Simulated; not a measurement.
# CH₆AlBr (built from SMILES C.[AlH2][Br]): search for a transition state

Wanted: the transition state of a four-centre ligand exchange (form Al1–C6, Br2–H5 and break Al1–Br2, H5–C6). The guess is relaxed with those distances held, a saddle search follows, and vibrations and two downhill relaxations check it.

Program: an electronic-structure code, Gaussian basis. Level of theory: PBE0-D4, def2-SVP first, then def2-TZVP. These are calculated values, not measurements.

152 further runs of the same task are left out: 152 set aside as unsound or not needed.

## 1. The system as given

The guess: 9 atoms, charge 0, spin multiplicity 1.

Atoms are counted from 1 here; the program's logs count them from 0.

Bond lengths: Al1–Br2 2.512 Å, Al1–H3 1.551 Å, Al1–H4 1.549 Å, Al1–H5 1.846 Å, Al1–C6 2.044 Å, Br2–H5 1.495 Å, C6–H7 1.100 Å, C6–H8 1.105 Å, C6–H9 1.101 Å. Angles: Br2–Al1–H3 99.4°, Br2–Al1–H4 100.0°, Br2–Al1–H5 36.2°, Br2–Al1–C6 93.2°, H3–Al1–H4 118.3°, H3–Al1–H5 114.5°, H3–Al1–C6 117.5°, H4–Al1–H5 115.5°, H4–Al1–C6 119.1°, H5–Al1–C6 57.0°, Al1–Br2–H5 46.8°, Al1–H5–Br2 97.0°, Al1–C6–H7 124.3°, Al1–C6–H8 99.0°, Al1–C6–H9 116.5°, H7–C6–H8 103.8°, H7–C6–H9 106.3°, H8–C6–H9 103.9°.

Coordinates:

```
Al   -0.9895   -0.0603   -0.3166
Br   -0.2788   -2.4219    0.1604
H    -1.3011   -0.1890   -1.8302
H    -2.1783    0.0673    0.6690
H     0.4173   -1.1033    0.2660
C     0.8271    0.7158    0.2095
H     1.2892    0.5940    1.1998
H     0.5747    1.7905    0.1673
H     1.6395    0.6068   -0.5253
```

Distances that are to change: Al1–C6 2.04 Å, Br2–H5 1.49 Å, Al1–Br2 2.51 Å, H5–C6 1.87 Å.

## 2. Constrained relaxation of the guess

hold/in.yaml

```yaml
crystal:
  periodic: [false, false, false]
  atoms:
    - {symbol: Al, position_ang: [-0.989500, -0.060300, -0.316600]}
    - {symbol: Br, position_ang: [-0.278800, -2.421900, 0.160400]}
    - {symbol: H, position_ang: [-1.301100, -0.189000, -1.830200]}
    - {symbol: H, position_ang: [-2.178300, 0.067300, 0.669000]}
    - {symbol: H, position_ang: [0.417300, -1.103300, 0.266000]}
    - {symbol: C, position_ang: [0.827100, 0.715800, 0.209500]}
    - {symbol: H, position_ang: [1.289200, 0.594000, 1.199800]}
    - {symbol: H, position_ang: [0.574700, 1.790500, 0.167300]}
    - {symbol: H, position_ang: [1.639500, 0.606800, -0.525300]}
basis:
  gaussian: {orbitals: def2-SVP}
hamiltonian: {xc: pbe0, dispersion: d4}
relax: {f_tol: 0.04, max_steps: 150, escape_saddle: false, constraints: [{distance: [0, 5]}, {distance: [1, 4]}, {distance: [0, 1]}, {distance: [4, 5]}]}
```

Started as:

```
dft run in.yaml --threads 4 --pin off --events-out ev --progress --plain --max-ram 9574MiB
```

After this run come: A starting Hessian; Saddle search in the small basis; Saddle search in triple zeta; Vibrations at the point found; Relaxing after a step of 0.30 Å one way along the mode; Relaxing after a step of 0.30 Å the other way along the mode.

Before running it: what results should come out? Wanted: imaginary mode; barrier from the start side; barrier from the end side; energy of the step; pairs that change; zero-point energy at the saddle.

As calculated:

| quantity | value |
| --- | --- |
| imaginary mode | 383i cm⁻¹ |
| barrier from the start side | 177.0 kJ/mol |
| barrier from the end side | 16.4 kJ/mol |
| energy of the step | +160.6 kJ/mol |
| pairs that change | Al1–C6 formed, Br2–H5 formed, Al1–Br2 loosened, H5–C6 broken |
| zero-point energy at the saddle | 1.509 eV |

One imaginary mode, 383i cm⁻¹, makes this a first-order saddle. The two relaxations end on the structures that were planned. A bond meant to break is only loosened at the end: the products stay bound as an adduct. At PBE0-D4/def2-TZVP the electronic barrier is 177.0 kJ/mol, about 71 kT at 298 K, and the step runs 160.6 kJ/mol uphill.

Run times: 160 of the runs behind this (inputs of 2 to 9 atoms) took 0.1 to 42 s of wall time each (median 0.78 s), on 4 threads of Intel Xeon 6975P-C. For example: PBE0-D4/def2-SVP (5 runs, 9 atoms), 0.55 to 26 s each; PBE0-D4/def2-TZVP relaxation (4 runs, 2 to 7 atoms), 0.45 to 2.2 s each; PBE0-D4/def2-TZVP vibrational analysis (7 runs, 2 to 9 atoms), 1.3 to 42 s each; PBE0-D4/def2-TZVP (2 runs, 9 atoms), 13 to 16 s each. The times give a sense of scale, and aren't a controlled comparison. The hosts were shared with other jobs. The program was a development build.
